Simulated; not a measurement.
# 64-atom supercell of zincblende ZnS, part 2 of 3

unnamed code, PAW. The steps go on from the part before.

## (3) HSE06 on the final geometry

Input file in.yaml:

```yaml
crystal:
  lattice:
    - [10.729125, 0.000000, 0.000000]
    - [0.000000, 10.729125, 0.000000]
    - [0.000000, 0.000000, 10.729125]
  atoms:
    - { symbol: Zn, position: [0.000000, 0.000000, 0.000000] }
    - { symbol: Zn, position: [0.000000, 0.000000, 0.500000] }
    - { symbol: Zn, position: [0.000000, 0.500000, 0.000000] }
    - { symbol: Zn, position: [0.000000, 0.500000, 0.500000] }
    - { symbol: Zn, position: [0.500000, 0.000000, 0.000000] }
    - { symbol: Zn, position: [0.500000, 0.000000, 0.500000] }
    - { symbol: Zn, position: [0.500000, 0.500000, 0.000000] }
    - { symbol: Zn, position: [0.500000, 0.500000, 0.500000] }
    - { symbol: Zn, position: [0.250000, 0.250000, 0.000000] }
    - { symbol: Zn, position: [0.250000, 0.250000, 0.500000] }
    - { symbol: Zn, position: [0.250000, 0.750000, 0.000000] }
    - { symbol: Zn, position: [0.250000, 0.750000, 0.500000] }
    - { symbol: Zn, position: [0.750000, 0.250000, 0.000000] }
    - { symbol: Zn, position: [0.750000, 0.250000, 0.500000] }
    - { symbol: Zn, position: [0.750000, 0.750000, 0.000000] }
    - { symbol: Zn, position: [0.750000, 0.750000, 0.500000] }
    - { symbol: Zn, position: [0.250000, 0.000000, 0.250000] }
    - { symbol: Zn, position: [0.250000, 0.000000, 0.750000] }
    - { symbol: Zn, position: [0.250000, 0.500000, 0.250000] }
    - { symbol: Zn, position: [0.250000, 0.500000, 0.750000] }
    - { symbol: Zn, position: [0.750000, 0.000000, 0.250000] }
    - { symbol: Zn, position: [0.750000, 0.000000, 0.750000] }
    - { symbol: Zn, position: [0.750000, 0.500000, 0.250000] }
    - { symbol: Zn, position: [0.750000, 0.500000, 0.750000] }
    - { symbol: Zn, position: [0.000000, 0.250000, 0.250000] }
    - { symbol: Zn, position: [0.000000, 0.250000, 0.750000] }
    - { symbol: Zn, position: [0.000000, 0.750000, 0.250000] }
    - { symbol: Zn, position: [0.000000, 0.750000, 0.750000] }
    - { symbol: Zn, position: [0.500000, 0.250000, 0.250000] }
    - { symbol: Zn, position: [0.500000, 0.250000, 0.750000] }
    - { symbol: Zn, position: [0.500000, 0.750000, 0.250000] }
    - { symbol: Zn, position: [0.500000, 0.750000, 0.750000] }
    - { symbol: S, position: [0.125000, 0.125000, 0.125000] }
    - { symbol: S, position: [0.125000, 0.125000, 0.625000] }
    - { symbol: S, position: [0.125000, 0.625000, 0.125000] }
    - { symbol: S, position: [0.125000, 0.625000, 0.625000] }
    - { symbol: S, position: [0.625000, 0.125000, 0.125000] }
    - { symbol: S, position: [0.625000, 0.125000, 0.625000] }
    - { symbol: S, position: [0.625000, 0.625000, 0.125000] }
    - { symbol: S, position: [0.625000, 0.625000, 0.625000] }
    - { symbol: S, position: [0.375000, 0.375000, 0.125000] }
    - { symbol: S, position: [0.375000, 0.375000, 0.625000] }
    - { symbol: S, position: [0.375000, 0.875000, 0.125000] }
    - { symbol: S, position: [0.375000, 0.875000, 0.625000] }
    - { symbol: S, position: [0.875000, 0.375000, 0.125000] }
    - { symbol: S, position: [0.875000, 0.375000, 0.625000] }
    - { symbol: S, position: [0.875000, 0.875000, 0.125000] }
    - { symbol: S, position: [0.875000, 0.875000, 0.625000] }
    - { symbol: S, position: [0.375000, 0.125000, 0.375000] }
    - { symbol: S, position: [0.375000, 0.125000, 0.875000] }
    - { symbol: S, position: [0.375000, 0.625000, 0.375000] }
    - { symbol: S, position: [0.375000, 0.625000, 0.875000] }
    - { symbol: S, position: [0.875000, 0.125000, 0.375000] }
    - { symbol: S, position: [0.875000, 0.125000, 0.875000] }
    - { symbol: S, position: [0.875000, 0.625000, 0.375000] }
    - { symbol: S, position: [0.875000, 0.625000, 0.875000] }
    - { symbol: S, position: [0.125000, 0.375000, 0.375000] }
    - { symbol: S, position: [0.125000, 0.375000, 0.875000] }
    - { symbol: S, position: [0.125000, 0.875000, 0.375000] }
    - { symbol: S, position: [0.125000, 0.875000, 0.875000] }
    - { symbol: S, position: [0.625000, 0.375000, 0.375000] }
    - { symbol: S, position: [0.625000, 0.375000, 0.875000] }
    - { symbol: S, position: [0.625000, 0.875000, 0.375000] }
    - { symbol: S, position: [0.625000, 0.875000, 0.875000] }
kpoints:
  mp_grid: { grid: [1, 1, 1] }
hamiltonian:
  xc: hse06
scf:
  occupations: { method: fermi_dirac, width: 0.01 }
output:
  forces: true
  eigenvalues: true
  populations: true
  eigenstates: { kpoints: [[0, 0, 0]], e_range: [-6.0, 6.0], localisation: true }
```

The program printed:

```text
Pseudopotentials: kind: paw
Functional definition: HSE06
  parameter a = 0.25
  parameter omega = 0.11/bohr
  exchange = pbe_x - a*pbe_x_sr(omega) + a*exact_x_sr(omega)
  correlation = pbe_c
Crystal: 64 atoms, lattice volume = 1235.074 Å³
Basis set: ecut = 420 eV, 24111 PW (Γ), exchange–correlation on 144×144×144 points (8 copies of the dense FFT grid, shifted against one another)
Bands: 352, of which v1, the nominal top of the filled ones, is band 288 counted from 1 (287 counted from 0)
Symmetry: 768 space group operations
Space group: F-43m (ITA 216), of the structure as read, at distance tolerance 1.1e-4 Å
k-points: 1
Non-local potential: Zn, projectors of the file, l = 0: 2, l = 1: 2, l = 2: 3, l = 3: 1
Non-local potential: S, projectors of the file, l = 0: 2, l = 1: 2, l = 2: 2
PAW form: soft (Blöchl's): semilocal exchange-correlation on the pseudo side does not see the compensation charge
PAW frozen core: Zn, regenerated for the run's functional, and the local potential with it (the file was generated under x = pbe(κ = 0.804, μ = 0.2195149727645171), c = pbe(β = 0.06672455060314922))
PAW frozen core: S, regenerated for the run's functional, and the local potential with it (the file was generated under x = pbe(κ = 0.804, μ = 0.2195149727645171), c = pbe(β = 0.06672455060314922))
PAW one-centre angular grid: Zn, 590 points (default); XC on 64 Gauss nodes
PAW one-centre angular grid: S, 110 points (default); XC on 64 Gauss nodes
Initial density: superposition of atomic densities (neutral atoms: chi_scale 0, normalization atom), corrected by the library's trained network
Initial wavefunctions: pseudopotential atomic-orbital guess
Functional: x = pbe(κ = 0.804, μ = 0.2195149727645171), c = pbe(β = 0.06672455060314922), warm-up for x = pbe(κ = 0.804, μ = 0.2195149727645171) + 0.25 (exact − pbe) at short range (hse, ω = 0.20786987370883472 Å⁻¹), c = pbe(β = 0.06672455060314922); HSE06 as pw.x's `hse` composes it (authors' and Libxc's form: `xc: wpbeh`)
SCF iter   1: F=—  HF=-135125.262853 eV  |F-HF|=—  |Δ(HF+E_count)|=         —  Δρ=1.79e-3  dr2=2.14e-2  ethr=1.77e-3  ⟨swp⟩=16.0  Hψ=1768  notcnv=0
preconditioner: auto → none  [insulator: Δε(μ)=2.205 eV  Ē_g=10.869 eV  σ=0.010 eV  W_gap=1.00  n_scr=256 (ndim 8)  ℏωp=25.4 eV  f_vac=0.024  D(μ)=0.00/eV (n_scr^D=0)]
SCF iter   2: F=—  HF=-135125.269183 eV  |F-HF|=—  |Δ(HF+E_count)|=   6.33e-3  Δρ=1.24e-3  dr2=1.11e-2  ethr=3.72e-6  ⟨swp⟩=8.0  Hψ=1490  notcnv=0  defer=17
iter 3 solved again at ethr=9.47e-8 eV; its pass at ethr=1.93e-6 eV (dr2=5.45e-4 eV) is discarded
SCF iter   3: F=—  HF=-135125.264434 eV  |F-HF|=—  |Δ(HF+E_count)|=   4.75e-3  Δρ=2.90e-4  dr2=5.55e-4  ethr=9.47e-8  ⟨swp⟩=5.0  Hψ=1808  notcnv=0
SCF iter   4: F=-135125.265804 eV  HF=-135125.265815 eV  |F-HF|=1.02e-5  |Δ(HF+E_count)|=   1.38e-3  Δρ=9.21e-5  dr2=1.69e-4  ethr=9.47e-8  ⟨swp⟩=3.0  Hψ=786  notcnv=0
SCF 1 stopped early in 4 iterations: F = -135125.265804 eV  dr2 = 1.69e-4
Initial density: handed on by an earlier stage of this run
Initial wavefunctions: those handed on with the density
Functional: x = pbe(κ = 0.804, μ = 0.2195149727645171) + 0.25 (exact − pbe) at short range (hse, ω = 0.20786987370883472 Å⁻¹), c = pbe(β = 0.06672455060314922); HSE06 as pw.x's `hse` composes it (authors' and Libxc's form: `xc: wpbeh`)
Exchange kernel: α = 0.2500, screened, ω = 0.2079 Å⁻¹, Wigner–Seitz truncation, v(0) = 937.8682 eV·Å³, q-mesh 1×1×1, nearest image of the exchange supercell L = 10.73 Å, pair-density grid 60×60×60, without the augmentation charges, whose exchange is taken in its separable form (sized by the pseudopotential files, 72×72×72 at the most), smooth part of the exchange summed in real space on grids 48×4 [...]
Frozen-core exchange: fock
SCF iter   1: F=—  HF=-135148.023616 eV  |F-HF|=—  |Δ(HF+E_count)|=         —  Δρ=2.20e-2  dr2=3.13e0  ethr=2.93e-7  ⟨swp⟩=16.0  Hψ=2256  notcnv=0
preconditioner: auto → none  [insulator: Δε(μ)=3.444 eV  Ē_g=13.421 eV  σ=0.010 eV  W_gap=1.00  n_scr=256 (ndim 8)  ℏωp=25.4 eV  f_vac=0.026  D(μ)=0.00/eV (n_scr^D=0)]
SCF iter   2: F=—  HF=-135147.159831 eV  |F-HF|=—  |Δ(HF+E_count)|=   8.64e-1  Δρ=3.42e-3  dr2=2.01e-1  ethr=2.93e-7  ⟨swp⟩=6.0  Hψ=1872  notcnv=0
SCF iter   3: F=—  HF=-135147.245606 eV  |F-HF|=—  |Δ(HF+E_count)|=   8.58e-2  Δρ=4.64e-3  dr2=1.30e-1  ethr=2.93e-7  ⟨swp⟩=6.0  Hψ=1725  notcnv=0
SCF iter   4: F=—  HF=-135147.232818 eV  |F-HF|=—  |Δ(HF+E_count)|=   1.28e-2  Δρ=1.96e-3  dr2=2.20e-2  ethr=2.93e-7  ⟨swp⟩=4.0  Hψ=1271  notcnv=0
SCF iter   5: F=—  HF=-135147.267492 eV  |F-HF|=—  |Δ(HF+E_count)|=   3.47e-2  Δρ=1.07e-3  dr2=7.02e-3  ethr=2.93e-7  ⟨swp⟩=6.0  Hψ=1310  notcnv=0
SCF iter   6: F=-135147.263875 eV  HF=-135147.263884 eV  |F-HF|=8.27e-6  |Δ(HF+E_count)|=   3.61e-3  Δρ=3.63e-5  dr2=3.08e-5  ethr=2.93e-7  ⟨swp⟩=4.0  Hψ=1177  notcnv=0
SCF 2 stopped early in 6 iterations: F = -135147.263875 eV  dr2 = 3.08e-5
hybrid outer 1: dexx = +3.417e-1 eV, tail = 9.80e-4 eV
SCF iter   1: F=—  HF=-135147.248410 eV  |F-HF|=—  |Δ(HF+E_count)|=         —  Δρ=4.55e-5  dr2=4.14e-5  ethr=8.51e-7  ⟨swp⟩=10.0  Hψ=844  notcnv=0
preconditioner: auto → none  [insulator: Δε(μ)=3.458 eV  Ē_g=13.141 eV  σ=0.010 eV  W_gap=1.00  n_scr=256 (ndim 8)  ℏωp=25.4 eV  f_vac=0.030  D(μ)=0.00/eV (n_scr^D=0)]
SCF iter   2: F=—  HF=-135147.248434 eV  |F-HF|=—  |Δ(HF+E_count)|=   2.36e-5  Δρ=1.99e-5  dr2=6.61e-6  ethr=5.32e-9  ⟨swp⟩=4.0  Hψ=1138  notcnv=0
SCF iter   3: F=—  HF=-135147.248457 eV  |F-HF|=—  |Δ(HF+E_count)|=   2.37e-5  Δρ=7.60e-6  dr2=7.70e-7  ethr=5.49e-10  ⟨swp⟩=6.0  Hψ=1206  notcnv=0
SCF iter   4: F=—  HF=-135147.248457 eV  |F-HF|=—  |Δ(HF+E_count)|=   2.17e-7  Δρ=2.85e-6  dr2=1.20e-7  ethr=9.36e-11  ⟨swp⟩=3.0  Hψ=843  notcnv=0
SCF iter   5: F=—  HF=-135147.248457 eV  |F-HF|=—  |Δ(HF+E_count)|=   4.75e-7  Δρ=1.69e-6  dr2=3.52e-8  ethr=1.11e-11  ⟨swp⟩=15.0  Hψ=1235  notcnv=0
SCF iter   6: F=-135147.248457 eV  HF=-135147.248457 eV  |F-HF|=5.82e-11  |Δ(HF+E_count)|=   4.43e-8  Δρ=3.61e-7  dr2=5.09e-9  ethr=5.51e-12  ⟨swp⟩=4.0  Hψ=1065  notcnv=0
SCF 3 converged in 6 iterations: F = -135147.248457 eV  dr2 = 5.09e-9
  Residual-converged pass: ⟨swp⟩=2.0  Hψ=353  notcnv=0  max |occ|·‖R‖ = 5.1e-6 eV (tolerance 6.7e-6 eV)  dr2=5.09e-9  dr2_onsite=2.66e-10  max |Δocc| = 0.0e0
[... from here the SCF cycle lines were not kept, up to the last twenty ...]
hybrid outer 2: dexx = +2.658e-5 eV, tail = 1.93e-7 eV, Δε = 4.14e-3 eV (about 7.99e-5 eV left of the loop's levels)
NSCF: frozen V_eff on 1 k-points
hybrid SCF converged: 2 outer / 12 inner (+4 warm-up), last move |dexx| = 2.66e-5 eV, tail = 1.93e-7 eV
Stability not checked: this state was not tested for a lower state beside it, because the functional holds exact exchange (a hybrid, or Hartree-Fock), whose exchange loop this test does not read (fock_operator; see scf.lower_state_search)
Free energy (F): -135147.248454 eV
Harris-Foulkes:  -135147.248454 eV  (|F-HF|=5.82e-11)
Internal energy: -135147.248454 eV  (E = F + TS)
E sigma→0 (E₀):  -135147.248454 eV
Fermi energy:    7.082968 eV
--- Per-component energies (eV) ---
  E_band       = -738.524873
  E_kinetic    = 7636.678374
  E_local      = -65185.538167  (includes V_loc(G=0)·N_el)
  E_nonlocal   = 20709.597150
  E_hartree    = 27434.843189
  E_xc         = -5982.613162
  E_vxc        = -3588.857001  (∫ρ·V_xc dr)
  E_exx        = -1705.338011  (= α·E_x^exact, valence–valence)
  E_paw        = -77669.388485  (= ΣΔE_a)
  E_vpaw       = -11769.393410  (= ΣTr[D̂ρ^β])
  E_aug_tail   = -0.011764  (compensation charges beyond the density's cutoff)
  E_ewald      = -40402.991762
  E_core_change = 17.514185  (= ΣΔE_core)
  E_smearing   = -0.000000  (= −TS)
  E_closure    = -0.000000  (closes the sum)
  Σ components = -135147.248454   (vs F -135147.248454, Δ=-2.91e-11)
--- Forces (eV/Å), atoms counted from 1 ---
  atom   1  Zn     0.00000000    -0.00000000     0.00000000
  atom   2  Zn     0.00000000    -0.00000000     0.00000000
  atom   3  Zn     0.00000000    -0.00000000    -0.00000000
  atom   4  Zn     0.00000000    -0.00000000    -0.00000000
  atom   5  Zn     0.00000000    -0.00000000    -0.00000000
  atom   6  Zn     0.00000000    -0.00000000    -0.00000000
  atom   7  Zn     0.00000000    -0.00000000     0.00000000
  atom   8  Zn     0.00000000    -0.00000000    -0.00000000
  atom   9  Zn     0.00000000    -0.00000000     0.00000000
  atom  10  Zn     0.00000000    -0.00000000     0.00000000
  atom  11  Zn     0.00000000    -0.00000000    -0.00000000
  atom  12  Zn     0.00000000    -0.00000000    -0.00000000
  atom  13  Zn     0.00000000    -0.00000000    -0.00000000
  atom  14  Zn     0.00000000    -0.00000000    -0.00000000
  atom  15  Zn     0.00000000    -0.00000000     0.00000000
  atom  16  Zn     0.00000000    -0.00000000    -0.00000000
  atom  17  Zn     0.00000000    -0.00000000     0.00000000
  atom  18  Zn     0.00000000    -0.00000000     0.00000000
  atom  19  Zn     0.00000000    -0.00000000    -0.00000000
  atom  20  Zn     0.00000000    -0.00000000     0.00000000
  atom  21  Zn     0.00000000    -0.00000000    -0.00000000
  atom  22  Zn     0.00000000    -0.00000000     0.00000000
  atom  23  Zn     0.00000000    -0.00000000    -0.00000000
  atom  24  Zn     0.00000000    -0.00000000    -0.00000000
  atom  25  Zn     0.00000000    -0.00000000     0.00000000
  atom  26  Zn     0.00000000    -0.00000000     0.00000000
  atom  27  Zn     0.00000000    -0.00000000     0.00000000
  atom  28  Zn     0.00000000    -0.00000000     0.00000000
  atom  29  Zn     0.00000000    -0.00000000     0.00000000
  atom  30  Zn     0.00000000    -0.00000000     0.00000000
  atom  31  Zn     0.00000000    -0.00000000    -0.00000000
  atom  32  Zn     0.00000000    -0.00000000     0.00000000
  atom  33  S     -0.00000000     0.00000000     0.00000000
  atom  34  S     -0.00000000     0.00000000     0.00000000
  atom  35  S     -0.00000000     0.00000000    -0.00000000
  atom  36  S     -0.00000000     0.00000000     0.00000000
  atom  37  S     -0.00000000    -0.00000000    -0.00000000
  atom  38  S      0.00000000    -0.00000000    -0.00000000
  atom  39  S      0.00000000    -0.00000000     0.00000000
  atom  40  S      0.00000000    -0.00000000     0.00000000
  atom  41  S     -0.00000000     0.00000000     0.00000000
  atom  42  S     -0.00000000     0.00000000     0.00000000
  atom  43  S     -0.00000000     0.00000000    -0.00000000
  atom  44  S     -0.00000000     0.00000000     0.00000000
  atom  45  S     -0.00000000     0.00000000     0.00000000
  atom  46  S      0.00000000     0.00000000    -0.00000000
  atom  47  S     -0.00000000     0.00000000     0.00000000
  atom  48  S     -0.00000000     0.00000000     0.00000000
  atom  49  S     -0.00000000     0.00000000     0.00000000
  atom  50  S     -0.00000000     0.00000000     0.00000000
  atom  51  S     -0.00000000     0.00000000    -0.00000000
  atom  52  S     -0.00000000     0.00000000    -0.00000000
  atom  53  S      0.00000000     0.00000000     0.00000000
  atom  54  S     -0.00000000     0.00000000    -0.00000000
  atom  55  S     -0.00000000     0.00000000     0.00000000
  atom  56  S     -0.00000000     0.00000000     0.00000000
  atom  57  S     -0.00000000     0.00000000     0.00000000
  atom  58  S     -0.00000000     0.00000000     0.00000000
  atom  59  S     -0.00000000     0.00000000    -0.00000000
  atom  60  S     -0.00000000     0.00000000    -0.00000000
  atom  61  S      0.00000000    -0.00000000     0.00000000
  atom  62  S      0.00000000    -0.00000000    -0.00000000
  atom  63  S      0.00000000     0.00000000     0.00000000
  atom  64  S      0.00000000    -0.00000000    -0.00000000
  max |Σ_I F_I| component: 7.33e-21 eV/Å
--- Band table (eV) ---
  k-point 0: bands = ["-9.1127", "-8.4840", "-8.4840", "-8.4840", "-8.4840", "-8.4840", "-8.4840", "-8.1109", "-8.1109", "-8.1109", "-8.1109", "-8.1109", "-8.1109", "-8.1109", "-8.1109", "-8.1109", "-8.1109", "-8.1109", "-8.1109", "-8.0818", "-8.0818", "-8.0818", "-8.0818", "-7.7389", "-7.7389", "-7.7389", "-7.7344", "-7.7344", "-7.7344", "-7.7344", "-7.7344", "-7.7344", "-2.6403", "-2.6403", "-2.6403", "-2.6025", "-2.6025", "-2.6025", "-2.6025", "-2.6025", "-2.6025", "-2.5289", "-2.5289", "-2.5289", "-2.5283", "-2.5283", "-2.5283", "-2.5283", "-2.5283", "-2.5283", "-2.5283", "-2.5283", "-2.5088", "-2.5088", "-2.5088", "-2.5088", "-2.5088", "-2.5088", "-2.5088", "-2.5088", "-2.5088", "-2.5088", "-2.5088", "-2.5088", "-2.4984", "-2.4984", "-2.4984", "-2.4984", "-2.4984", "-2.4984", "-2.4984", "-2.4984", "-2.4984", "-2.4984", "-2.4984", "-2.4984", "-2.4888", "-2.4888", "-2.4888", "-2.4888", "-2.4888", "-2.4888", "-2.4888", "-2.4888", "-2.4888", "-2.4888", "-2.4888", "-2.4888", "-2.4670", "-2.4670", "-2.4670", "-2.4670", "-2.4670", "-2.4670", "-2.3911", "-2.3911", "-2.3911", "-2.3911", "-2.3911", "-2.3911", "-2.3200", "-2.3200", "-2.3200", "-2.3200", "-2.3200", "-2.3200", "-2.2717", "-2.2717", "-2.2717", "-2.2717", "-2.2717", "-2.2717", "-2.2717", "-2.2717", "-2.2717", "-2.2717", "-2.2717", "-2.2717", "-2.2224", "-2.2224", "-2.2224", "-2.2224", "-2.2224", "-2.2224", "-2.2079", "-2.2079", "-2.2079", "-2.2079", "-2.2079", "-2.2079", "-2.1939", "-2.1939", "-2.1939", "-2.1939", "-2.1939", "-2.1939", "-2.1915", "-2.1915", "-2.1915", "-2.1915", "-2.1915", "-2.1915", "-2.1915", "-2.1915", "-2.1915", "-2.1915", "-2.1915", "-2.1915", "-2.1758", "-2.1758", "-2.1502", "-2.1502", "-2.1502", "-2.1502", "-2.1502", "-2.1502", "-2.1502", "-2.1502", "-2.1409", "-2.1409", "-2.1409", "-2.1409", "-2.1409", "-2.1409", "-2.1058", "-2.1058", "-2.1058", "-2.0741", "-2.0741", "-2.0741", "-2.0741", "-2.0741", "-2.0741", "-2.0741", "-2.0741", "-2.0741", "-2.0741", "-2.0741", "-2.0741", "-1.9291", "-1.9291", "-1.9291", "-1.9291", "-1.8867", "-1.8867", "-1.8867", "-1.7082", "-1.7082", "-1.7082", "-1.7082", "-1.7082", "-1.7082", "-0.3938", "-0.3938", "-0.3938", "-0.3938", "0.2571", "0.2571", "0.2571", "0.4175", "0.4175", "0.4175", "0.4175", "0.4175", "0.4175", "0.9747", "0.9747", "0.9747", "0.9747", "0.9747", "0.9747", "0.9747", "0.9747", "0.9747", "0.9747", "0.9747", "0.9747", "2.2845", "2.2845", "2.2845", "2.2845", "2.2845", "2.2845", "2.3880", "2.3880", "2.3880", "2.3880", "2.3880", "2.3880", "2.5527", "2.5527", "2.5527", "2.5527", "2.5527", "2.5527", "2.5929", "2.5929", "2.5929", "2.5929", "2.5929", "2.5929", "2.5929", "2.5929", "2.5929", "2.5929", "2.5929", "2.5929", "2.9224", "2.9224", "2.9224", "2.9224", "2.9224", "2.9224", "3.9932", "3.9932", "3.9932", "3.9932", "3.9932", "3.9932", "3.9932", "3.9932", "3.9932", "3.9932", "3.9932", "3.9932", "4.3628", "4.3628", "4.3628", "4.3628", "4.3628", "4.3628", "4.3628", "4.3628", "4.3628", "4.3628", "4.3628", "4.3628", "4.4039", "4.4039", "4.4039", "4.4039", "4.4039", "4.4039", "4.4039", "4.4039", "5.3480", "5.3480", "5.3480", "8.8070", "9.6815", "9.6815", "9.6815", "9.9642", "9.9642", "9.9642", "9.9642", "10.6189", "10.6189", "10.6189", "10.9387", "10.9387", "10.9387", "10.9387", "10.9387", "10.9387", "11.3188", "11.3188", "11.3188", "11.3188", "11.3188", "11.3188", "11.5968", "11.5968", "11.5968", "11.5968", "11.5968", "11.5968", "11.5968", "11.5968", "11.5968", "11.5968", "11.5968", "11.5968", "12.1234", "12.1234", "12.1234", "12.1234", "12.1234", "12.1234", "13.0051", "13.0051", "13.0051", "13.0051", "13.0051", "13.0051", "13.0222", "13.0222", "13.0222", "13.3174", "13.3174", "13.3174", "13.3174", "13.3174", "13.3174", "13.3174", "13.3174", "13.3174", "13.3174", "13.3174", "13.3174", "13.5155", "13.5155"]
--- Löwdin populations: 64 sites ---
  site symbol       q [e]
     0     Zn     10.6758
     1     Zn     10.6758
     2     Zn     10.6758
     3     Zn     10.6758
     4     Zn     10.6758
     5     Zn     10.6758
     6     Zn     10.6758
     7     Zn     10.6758
     8     Zn     10.6758
     9     Zn     10.6758
    10     Zn     10.6758
    11     Zn     10.6758
    12     Zn     10.6758
    13     Zn     10.6758
    14     Zn     10.6758
    15     Zn     10.6758
    16     Zn     10.6758
    17     Zn     10.6758
    18     Zn     10.6758
    19     Zn     10.6758
    20     Zn     10.6758
    21     Zn     10.6758
    22     Zn     10.6758
    23     Zn     10.6758
    24     Zn     10.6758
    25     Zn     10.6758
    26     Zn     10.6758
    27     Zn     10.6758
    28     Zn     10.6758
    29     Zn     10.6758
    30     Zn     10.6758
    31     Zn     10.6758
    32      S      7.1457
    33      S      7.1457
    34      S      7.1457
    35      S      7.1457
    36      S      7.1457
    37      S      7.1457
    38      S      7.1457
    39      S      7.1457
    40      S      7.1457
    41      S      7.1457
    42      S      7.1457
    43      S      7.1457
    44      S      7.1457
    45      S      7.1457
    46      S      7.1457
    47      S      7.1457
    48      S      7.1457
    49      S      7.1457
    50      S      7.1457
    51      S      7.1457
    52      S      7.1457
    53      S      7.1457
    54      S      7.1457
    55      S      7.1457
    56      S      7.1457
    57      S      7.1457
    58      S      7.1457
    59      S      7.1457
    60      S      7.1457
    61      S      7.1457
    62      S      7.1457
    63      S      7.1457
  spilling = 0.009918 (of n_electrons = 576.000000)
```

Run time: 35 s. Hardware: 1 × data-centre GPU with 8 threads, shared host; peak host memory 4.3 GiB.

Top filled level 5.348 eV, lowest empty level 8.807 eV: 3.46 eV apart at the Γ point alone.

Frontier states and how far they spread:

```
level (eV)  spin  filling  atoms sharing it  main element  its share  largest atom
      0.00  both     2.00              47.4             S       0.80             –
      0.00  both     2.00              47.4             S       0.80             –
      0.00  both     2.00              47.4             S       0.80             –
      3.46  both     0.00              62.2            Zn       0.59             –
```

The forces are under 0.005 eV/Å at this level too; no stress was asked, so this says nothing of the cell.

[end of part 2 of 3]
